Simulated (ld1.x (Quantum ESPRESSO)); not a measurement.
# Potentials for Fr that differ in a few settings

Aim: generate and test one potential in full, then change a few of its settings and see what happens to hardness, ghosts and transferability.

Program: ld1.x (Quantum ESPRESSO) 7.5. Reference atom: PBEsol, scalar-relativistic, spherical and spin-unpolarised. All values are calculated.

4 further runs of the same task are left out: 1 that didn't finish, 3 set aside as unsound or not needed.

### Step 1. The design

The settings as typed:

```
element                 : francium (Fr, Z = 87)
type                    : PAW
frozen core             : [Xe] 4f14 5d10
valence charge          : 9
reference configuration : 6s2 6p6 7s1 7p0
partial waves           : 6s (bound): rcut 2.25, rcutus 3.15 bohr; 7s (bound): rcut 2.25, rcutus 3.15 bohr; 6p (bound): rcut 3.55, rcutus 3.85 bohr; 7p (bound, empty): rcut 3.55, rcutus 3.85 bohr; 6d channel at 0.3 Ry: rcut 3.10, rcutus 3.95 bohr; 6d channel at 2.3 Ry: rcut 3.10, rcutus 3.95 bohr
local potential         : all-electron potential smoothed inside 3.86 bohr (lloc = -2)
core correction         : Bessel-smoothed model core, default radius (core density twice the valence density)
augmentation charge     : BESSEL, radius 2.05 bohr
```

The outer shells as boxes (Hund's rule for the drawing; the calculation is spin-unpolarised):

```
[Xe] core
4f [↑↓][↑↓][↑↓][↑↓][↑↓][↑↓][↑↓]
5d [↑↓][↑↓][↑↓][↑↓][↑↓]
6s [↑↓]
6p [↑↓][↑↓][↑↓]
7s [↑ ]
7p [  ][  ][  ]
```

An earlier all-electron run gives the scale for the radii.

All-electron outer shells of the reference configuration (PBEsol, scalar-relativistic, ld1.x):

| shell | level (eV) | outermost node (bohr) | outermost maximum (bohr) |
| --- | --- | --- | --- |
| 5d | -57.61 | 0.47 | 0.90 |
| 6s | -28.53 | 0.88 | 1.58 |
| 6p | -12.24 | 1.01 | 1.93 |
| 7s | -2.17 | 2.12 | 4.58 |
| 7p | -0.58 | 2.81 | 6.92 |
| 6d | -0.21 | 1.29 | 4.75 |

### Step 2. The first potential

Fr.in reads:

```
 &input
   title='Fr', zed=87., rel=1, dft='PBESOL', iswitch=3,
   config='[Rn] 6d-2 7s1 7p0',
   nld=3, rlderiv=4.30, eminld=-4.0, emaxld=5.0, deld=0.02
 /
 &inputp
   pseudotype=3, lpaw=.true., tm=.true., lloc=-2, rcloc=3.86,
   nlcc=.true., new_core_ps=.true.,
   which_augfun='BESSEL', rmatch_augfun=2.05,
   file_pseudopw='Fr.UPF', file_wfcaegen='ae.wfc', file_wfcncgen='nc.wfc', file_beta='beta', file_chi='chi', file_wfcusgen='us.wfc'
 /
6
6S  1  0   2.00   0.00  2.25  3.15  0.0
7S  2  0   1.00   0.00  2.25  3.15  0.0
6P  2  1   6.00   0.00  3.55  3.85  0.0
7P  3  1   0.00   0.00  3.55  3.85  0.0
6D  3  2  -2.00   0.30  3.10  3.95  0.0
6D  3  2  -2.00   2.30  3.10  3.95  0.0
 &test
   configts(1)='6s2 6p6 7s1 7p0'
 /
```

Launch:

```console
$ ld1.x < Fr.in > Fr.out
```

Output in Fr.out (without the banner and most projector matrices):

```text
     Program LD1 v.7.5
     --------------------------- All-electron run ----------------------------

     Fr
     scalar relativistic calculation

     atomic number is 87.00
     dft =PBESOL   lsd =0 sic =0 latt =0  beta=0.20 tr2=1.0E-14
     Exchange-correlation= PBESOL
                           (   1   4  10   8   0   0   0)
     mesh =1287 r(mesh) = 100.39294 a.u. xmin = -7.00 dx = 0.01250
     1 Ry =  13.60569312 eV, c = 137.03599908

     n l     nl                  e(Ry)          e(Ha)          e(eV)
     1 0     1S 1( 2.00)     -7451.7840     -3725.8920   -101386.6864
     2 0     2S 1( 2.00)     -1363.2261      -681.6130    -18547.6355
     2 1     2P 1( 6.00)     -1151.9427      -575.9714    -15672.9794
     3 0     3S 1( 2.00)      -336.2541      -168.1271     -4574.9704
     3 1     3P 1( 6.00)      -276.7403      -138.3701     -3765.2434
     4 0     4S 1( 2.00)       -81.3250       -40.6625     -1106.4828
     4 1     4P 1( 6.00)       -61.8541       -30.9270      -841.5672
     3 2     3D 1(10.00)      -220.7586      -110.3793     -3003.5732
     5 0     5S 1( 2.00)       -16.3012        -8.1506      -221.7893
     5 1     5P 1( 6.00)       -10.5473        -5.2736      -143.5033
     4 2     4D 1(10.00)       -40.8050       -20.4025      -555.1806
     6 0     6S 1( 2.00)        -2.0971        -1.0486       -28.5326
     5 2     5D 1(10.00)        -4.2346        -2.1173       -57.6147
     4 3     4F 1(14.00)       -17.9501        -8.9751      -244.2237
     6 1     6P 1( 6.00)        -0.8999        -0.4500       -12.2441
     7 0     7S 1( 1.00)        -0.1595        -0.0797        -2.1695
     7 1     7P 1( 0.00)        -0.0427        -0.0213        -0.5806

     final scf error:  6.1E-15 reached in  26 iterations

     Etot =  -48504.842411 Ry,  -24252.421205 Ha, -659942.000820 eV

     Ekin =   55887.821564 Ry,   27943.910782 Ha,  760392.549514 eV
     Encl = -121898.594603 Ry,  -60949.297301 Ha,-1658514.870292 eV
     Eh   =   18349.376926 Ry,    9174.688463 Ha,  249655.991458 eV
     Exc  =    -843.446298 Ry,    -421.723149 Ha,  -11475.671500 eV

     normalization and overlap integrals

     s(1S/1S) =  1.000000  <r> =   0.0148  <r2> =    0.0003  r(max) =   0.0090
     s(2S/2S) =  1.000000  <r> =   0.0622  <r2> =    0.0046  r(max) =   0.0528
     s(2P/2P) =  1.000000  <r> =   0.0572  <r2> =    0.0040  r(max) =   0.0443
     s(3S/3S) =  1.000000  <r> =   0.1605  <r2> =    0.0295  r(max) =   0.1491
     s(3P/3P) =  1.000000  <r> =   0.1635  <r2> =    0.0310  r(max) =   0.1491
     s(4S/4S) =  1.000000  <r> =   0.3502  <r2> =    0.1383  r(max) =   0.3317
     s(4P/4P) =  1.000000  <r> =   0.3752  <r2> =    0.1598  r(max) =   0.3531
     s(3D/3D) =  1.000000  <r> =   0.1484  <r2> =    0.0258  r(max) =   0.1220
     s(5S/5S) =  1.000000  <r> =   0.7495  <r2> =    0.6281  r(max) =   0.7023
     s(5P/5P) =  1.000000  <r> =   0.8475  <r2> =    0.8071  r(max) =   0.7859
     s(4D/4D) =  1.000000  <r> =   0.3915  <r2> =    0.1765  r(max) =   0.3576
     s(6S/6S) =  1.000000  <r> =   1.7607  <r2> =    3.4774  r(max) =   1.5826
     s(5D/5D) =  1.000000  <r> =   1.0345  <r2> =    1.2223  r(max) =   0.9018
     s(4F/4F) =  1.000000  <r> =   0.3972  <r2> =    0.1864  r(max) =   0.3156
     s(6P/6P) =  1.000000  <r> =   2.2575  <r2> =    5.7904  r(max) =   1.9330
     s(7S/7S) =  1.000000  <r> =   5.4863  <r2> =   34.3254  r(max) =   4.5795
     s(7P/7P) =  1.000000  <r> =   8.4940  <r2> =   83.0219  r(max) =   6.9178

     ------------------------ End of All-electron run ------------------------

     --------------------- Generating PAW atomic setup --------------------

      Generating local potential from pseudized AE potential:
      Matching radius rcloc =   3.8600
      Enforcing V''(0)=0 (lloc=-2)

      Local pseudo, rcloc= 3.893 Estimated cut-off energy=     2.19 Ry

      Computing core charge for nlcc:

       r > 1.40 : true rho core
      Core charge pseudized with two Bessel functions
      Integrated core pseudo-charge :  22.73
      Wfc-us  6S rcutus= 3.187  Estimated cut-off energy=     5.61 Ry
      Wfc-us  7S rcutus= 3.187  Estimated cut-off energy=    11.40 Ry
      Wfc-us  6P rcutus= 3.893  Estimated cut-off energy=     5.71 Ry
      Wfc-us  7P rcutus= 3.893  Estimated cut-off energy=    10.66 Ry
      Wfc-us  6D rcutus= 3.991  Estimated cut-off energy=     7.83 Ry
      Wfc-us  6D rcutus= 3.991  Estimated cut-off energy=     7.35 Ry

     Required augmentation: BESSEL   radius:    2.050000
     Suggested rho cutoff for augmentation:  23.45 Ry

     Estimated PAW energy = -873.109671 Ryd

     The PAW screened D coefficients
    -1.51992    -0.20301     0.00000     0.00000     0.00000     0.00000
    -0.20301    -0.29813     0.00000     0.00000     0.00000     0.00000
     0.00000     0.00000    -0.85203    -0.16615     0.00000     0.00000
     0.00000     0.00000    -0.16615    -0.21121     0.00000     0.00000
     0.00000     0.00000     0.00000     0.00000    -0.06752    -0.00773
     0.00000     0.00000     0.00000     0.00000    -0.00773     0.20853

     The PAW descreened D coefficients (US)
    -1.23879    -0.60194     0.00000     0.00000     0.00000     0.00000
    -0.60194    -0.66568     0.00000     0.00000     0.00000     0.00000
     0.00000     0.00000     0.05192    -0.36807     0.00000     0.00000
     0.00000     0.00000    -0.36807    -0.43080     0.00000     0.00000
     0.00000     0.00000     0.00000     0.00000     0.00318     0.21376
     0.00000     0.00000     0.00000     0.00000     0.21376     0.47392

     ------------------- End of pseudopotential generation -------------------

     [... the all-electron block is printed once more ...]


     Computing logarithmic derivative in   4.27533
     Computing logarithmic derivative in   4.27533
     Computing the partial wave expansion
     R is outside the sphere for l=    0 j= 0.00
     R is outside the sphere for l=    0 j= 0.00
     R is outside the sphere for l=    1 j= 0.00
     R is outside the sphere for l=    1 j= 0.00
     R is outside the sphere for l=    2 j= 0.00
     R is outside the sphere for l=    2 j= 0.00

     ---------------------- Testing the pseudopotential ----------------------

     Fr
     scalar relativistic calculation

     atomic number is 87.00   valence charge is  9.00
     dft = SLA  PW   PSX  PSC   lsd =0 sic =0 latt =0  beta=0.20 tr2=1.0E-14
     mesh =1287 r(mesh) = 100.39294 xmin = -7.00 dx = 0.01250

     n l     nl             e AE (Ry)        e PS (Ry)    De AE-PS (Ry)
     1 0     6S   1( 2.00)       -2.09711       -2.09710       -0.00001
     2 1     6P   1( 6.00)       -0.89992       -0.89991       -0.00001
     2 0     7S   1( 1.00)       -0.15946       -0.15946       -0.00000
     3 1     7P   1( 0.00)       -0.04267       -0.04267       -0.00000

     eps = 4.9E-15  iter =  6

     Etot =  -48504.842411 Ry,  -24252.421205 Ha, -659942.000820 eV
     Etotps =  -873.109670 Ry,    -436.554835 Ha,  -11879.262234 eV

     Ekin =      86.096815 Ry,      43.048407 Ha,    1171.406840 eV
     Encl =    -146.310337 Ry,     -73.155168 Ha,   -1990.653544 eV
     Ehrt =      30.550190 Ry,      15.275095 Ha,     415.656515 eV
     Ecxc =    -843.446338 Ry,    -421.723169 Ha,  -11475.672044 eV
     (Ecc =     -50.447159 Ry,     -25.223580 Ha,    -686.368571 eV)

     ---------------------- End of pseudopotential test ----------------------
```

Wall time 3.1 s (1 thread of AMD EPYC 7R13, shared host). (Generation and the later configuration tests together.)

All-electron and pseudo partial waves u(r) = r·R(r), from the program's wave files:

```csv
r (bohr),6p AE,6p PS,6s AE,6s PS
0.198,0.0600,0.0127,0.1155,0.2047
0.395,0.0877,0.0493,-0.0028,0.3964
0.593,-0.3457,0.1070,-0.4843,0.5663
0.790,-0.3251,0.1802,-0.2246,0.7037
0.988,-0.0334,0.2633,0.2680,0.8037
1.185,0.2858,0.3486,0.6480,0.8625
1.383,0.5321,0.4299,0.8479,0.8806
1.580,0.6845,0.5001,0.9012,0.8613
1.778,0.7579,0.5549,0.8621,0.8104
1.975,0.7724,0.5904,0.7745,0.7361
2.173,0.7478,0.6053,0.6673,0.6463
2.370,0.6995,0.6000,0.5590,0.5509
2.568,0.6382,0.5766,0.4583,0.4566
2.765,0.5722,0.5388,0.3703,0.3704
2.963,0.5058,0.4908,0.2953,0.2954
3.160,0.4428,0.4377,0.2335,0.2335
3.358,0.3842,0.3832,0.1831,0.1831
3.555,0.3315,0.3316,0.1430,0.1430
3.753,0.2844,0.2845,0.1109,0.1109
3.950,0.2433,0.2433,0.0859,0.0859
4.148,0.2073,0.2073,0.0662,0.0662
4.345,0.1764,0.1764,0.0510,0.0510
4.542,0.1498,0.1498,0.0392,0.0392
4.740,0.1269,0.1269,0.0300,0.0300
4.938,0.1074,0.1074,0.0230,0.0230
5.135,0.0909,0.0909,0.0176,0.0176
```

### Step 3. Testing the new file in other configurations

Fr.test.in reads:

```
 &input
   title='Fr', zed=87., rel=1, dft='PBESOL', iswitch=2,
   config='[Rn] 6d-2 7s1 7p0'
 /
 &test
   file_pseudo='Fr.UPF', nconf=6,
   configts(1)='6s2 6p6 7s1 7p0',
   configts(2)='6s2 6p6 7s0 7p0',
   configts(3)='6s2 6p6 7s0.5 7p0',
   configts(4)='6s2 6p6 7s0 7p1',
   configts(5)='6s1 6p6 7s1 7p0',
   configts(6)='6s2 6p5 7s1 7p0'
 /
```

Launch:

```console
$ ld1.x < Fr.test.in > Fr.test.out
```

Fr.test.out, the pseudopotential blocks, each with the warnings that came before it:

```text
     ---------------------- Testing the pseudopotential ----------------------

     Fr
     scalar relativistic calculation

     atomic number is 87.00   valence charge is  9.00
     dft =SLA  PW   PSX  PSC   lsd =0 sic =0 latt =0  beta=0.20 tr2=1.0E-14
     mesh =1287 r(mesh) = 100.39294 xmin = -7.00 dx = 0.01250

     n l     nl             e AE (Ry)        e PS (Ry)    De AE-PS (Ry)
     1 0     6S   1( 2.00)       -2.09711       -2.09710       -0.00001
     2 1     6P   1( 6.00)       -0.89992       -0.89991       -0.00001
     2 0     7S   1( 1.00)       -0.15946       -0.15946       -0.00000
     3 1     7P   1( 0.00)       -0.04267       -0.04267       -0.00000

     eps = 9.9E-15  iter =  6

     Etot =  -48504.842411 Ry,  -24252.421205 Ha, -659942.000817 eV
     Etotps =  -873.109670 Ry,    -436.554835 Ha,  -11879.262233 eV

     Ekin =      86.096816 Ry,      43.048408 Ha,    1171.406852 eV
     Encl =    -146.310338 Ry,     -73.155169 Ha,   -1990.653557 eV
     Ehrt =      30.550191 Ry,      15.275095 Ha,     415.656517 eV
     Ecxc =    -843.446338 Ry,    -421.723169 Ha,  -11475.672045 eV
     (Ecc =     -50.447159 Ry,     -25.223580 Ha,    -686.368571 eV)

     ---------------------- End of pseudopotential test ----------------------

     ---------------------- Testing the pseudopotential ----------------------

     Fr
     [...]
     n l     nl             e AE (Ry)        e PS (Ry)    De AE-PS (Ry)
     1 0     6S   1( 2.00)       -2.48527       -2.48305       -0.00222
     2 1     6P   1( 6.00)       -1.28238       -1.28082       -0.00155
     2 0     7S   1( 0.00)       -0.42902       -0.42887       -0.00016
     3 1     7P   1( 0.00)       -0.23934       -0.23997        0.00063

     eps = 9.4E-15  iter = 12

     Etot =  -48504.550557 Ry,  -24252.275278 Ha, -659938.029943 eV
     Etotps =  -872.817908 Ry,    -436.408954 Ha,  -11875.292603 eV
     dEtot_ae =       0.291854 Ry
     dEtot_ps =       0.291762 Ry,   Delta E=       0.000091 Ry

     [...]
     ---------------------- End of pseudopotential test ----------------------

     ---------------------- Testing the pseudopotential ----------------------

     Fr
     [...]
     n l     nl             e AE (Ry)        e PS (Ry)    De AE-PS (Ry)
     1 0     6S   1( 2.00)       -2.27944       -2.27847       -0.00097
     2 1     6P   1( 6.00)       -1.08030       -1.07961       -0.00069
     2 0     7S   1( 0.50)       -0.28960       -0.28950       -0.00010
     3 1     7P   1( 0.00)       -0.14168       -0.14182        0.00014

     eps = 4.0E-15  iter = 11

     Etot =  -48504.730647 Ry,  -24252.365323 Ha, -659940.480192 eV
     Etotps =  -872.997923 Ry,    -436.498962 Ha,  -11877.741843 eV
     dEtot_ae =       0.111764 Ry
     dEtot_ps =       0.111747 Ry,   Delta E=       0.000017 Ry

     [...]
     ---------------------- End of pseudopotential test ----------------------

     Warning: n=1, l=0 expected 0 nodes, found 1
     ---------------------- Testing the pseudopotential ----------------------

     Fr
     [...]
     n l     nl             e AE (Ry)        e PS (Ry)    De AE-PS (Ry)
     1 0     6S   1( 2.00)       -2.20857       -2.20182       -0.00675  !
     2 1     6P   1( 6.00)       -1.00748       -1.00244       -0.00504  !
     2 0     7S   1( 0.00)       -0.21189       -0.21110       -0.00079
     3 1     7P   1( 1.00)       -0.09239       -0.09247        0.00008

     eps = 5.5E-15  iter = 15

     Etot =  -48504.725356 Ry,  -24252.362678 Ha, -659940.408210 eV
     Etotps =  -872.993033 Ry,    -436.496517 Ha,  -11877.675310 eV
     dEtot_ae =       0.117054 Ry
     dEtot_ps =       0.116637 Ry,   Delta E=       0.000418 Ry

     [...]
     ---------------------- End of pseudopotential test ----------------------
```

2 tests gave no usable energy difference (6s1 6p6 7s1 7p0; 6s2 6p5 7s1 7p0); the test run stopped with "negative rho".

Energies count from the reference configuration 6s2 6p6 7s1 7p0; the error is all-electron less pseudo. A star marks tests that logged a warning.

| valence configuration | charge | ΔE all-electron (eV) | error AE − PS (meV) |
| --- | --- | --- | --- |
| 6s2 6p6 7s0 7p0 | +1 | 3.971 | +1.2 |
| 6s2 6p6 7s0.5 7p0 | +0.5 | 1.521 | +0.2 |
| 6s2 6p6 7s0 7p1 * | 0 | 1.593 | +5.7 |

### Step 4. Logarithmic derivatives

Taken from the files of the generation run. The phase is arctan(r·u′/u) with u = r·R, unwrapped, with energies in Ry. A pole is an energy at which the radial function vanishes at the test radius. The pseudo phase is shifted by a multiple of π to meet the all-electron one at the reference energy. Levels narrower than the energy grid can be missing from the poles. The last column is the largest difference on the grid between −1 and +1 Ry.

| channel | radius (bohr) | reference (Ry) | poles AE | poles PS | window around the reference with phases within 0.05 rad (Ry) | largest difference near zero (rad) |
| --- | --- | --- | --- | --- | --- | --- |
| s | 4.28 | -0.16 | -2.08, 0.91, 4.64 | -2.08, 0.91, 4.30 | below 2.3 | 0.000 |
| p | 4.28 | -0.04 | -0.83, 1.80 | -0.83, 1.68 | below 2.3 | 0.022 |
| d | 4.28 | 0.30 | 0.53, 3.30 | 0.54, 3.32 | below 4.8 | 0.005 |

Phases (rad) along the scan:

```csv
E (Ry),p AE,p PS,s AE,s PS
-4.00,1.449,1.449,1.447,1.447
-3.52,1.440,1.440,1.437,1.437
-3.04,1.429,1.429,1.425,1.425
-2.56,1.414,1.414,1.406,1.406
-2.08,1.392,1.392,-1.628,-1.628
-1.60,1.354,1.353,-1.775,-1.775
-1.12,1.206,1.205,-1.835,-1.835
-0.64,-1.742,-1.743,-1.978,-1.978
-0.16,-1.921,-1.921,-2.846,-2.846
0.32,-2.522,-2.526,-4.458,-4.458
0.80,-4.285,-4.301,-4.685,-4.685
1.28,-4.601,-4.615,-4.787,-4.787
1.76,-4.706,-4.727,-4.893,-4.896
2.24,-4.778,-4.820,-5.165,-5.199
2.72,-4.862,-5.009,-7.018,-7.180
3.20,-5.061,-6.783,-7.636,-7.671
3.68,-6.677,-7.647,-7.758,-7.782
4.16,-7.606,-7.768,-7.815,-7.840
4.64,-7.745,-7.822,-7.854,-7.888
```

### Step 5. Plane-wave convergence, by spherical Bessel functions

This step uses the generator's waves and projectors in a separate script. Basis: spherical Bessel functions vanishing at 20 bohr, q² up to the cutoff; potential fixed at the reference.

All-electron valence levels (Ry): 6s -2.0971, 7s -0.1595, 6p -0.8999, 7p -0.0427. The lowest levels of each channel (Ry) by cutoff; the last column sums, over occupied levels, occupation times the distance from the level at 400 Ry. A positive value at high cutoff is not a bound level.

```csv
cutoff (Ry),s #1,s #2,p #1,p #2,d #1,f #1,Σ f·Δε (mRy)
8,-2.0969,-0.1584,-0.8999,-0.0412,-0.0140,0.0804,2.2
10,-2.0971,-0.1595,-0.8999,-0.0417,-0.0141,0.0804,0.4
12,-2.0971,-0.1595,-0.8999,-0.0417,-0.0141,0.0804,0.3
15,-2.0971,-0.1596,-0.9000,-0.0418,-0.0141,0.0804,0.1
400,-2.0971,-0.1596,-0.9000,-0.0418,-0.0141,0.0804,0.0
```

The sum stays within 10 mRy from 8 Ry and within 1 mRy from 10 Ry. The sum leaves out empty levels, which can need more. Ghost test: no level below the all-electron spectrum of its channel (s, p, d, f tested).

(Part 1 of 2 ends here.)
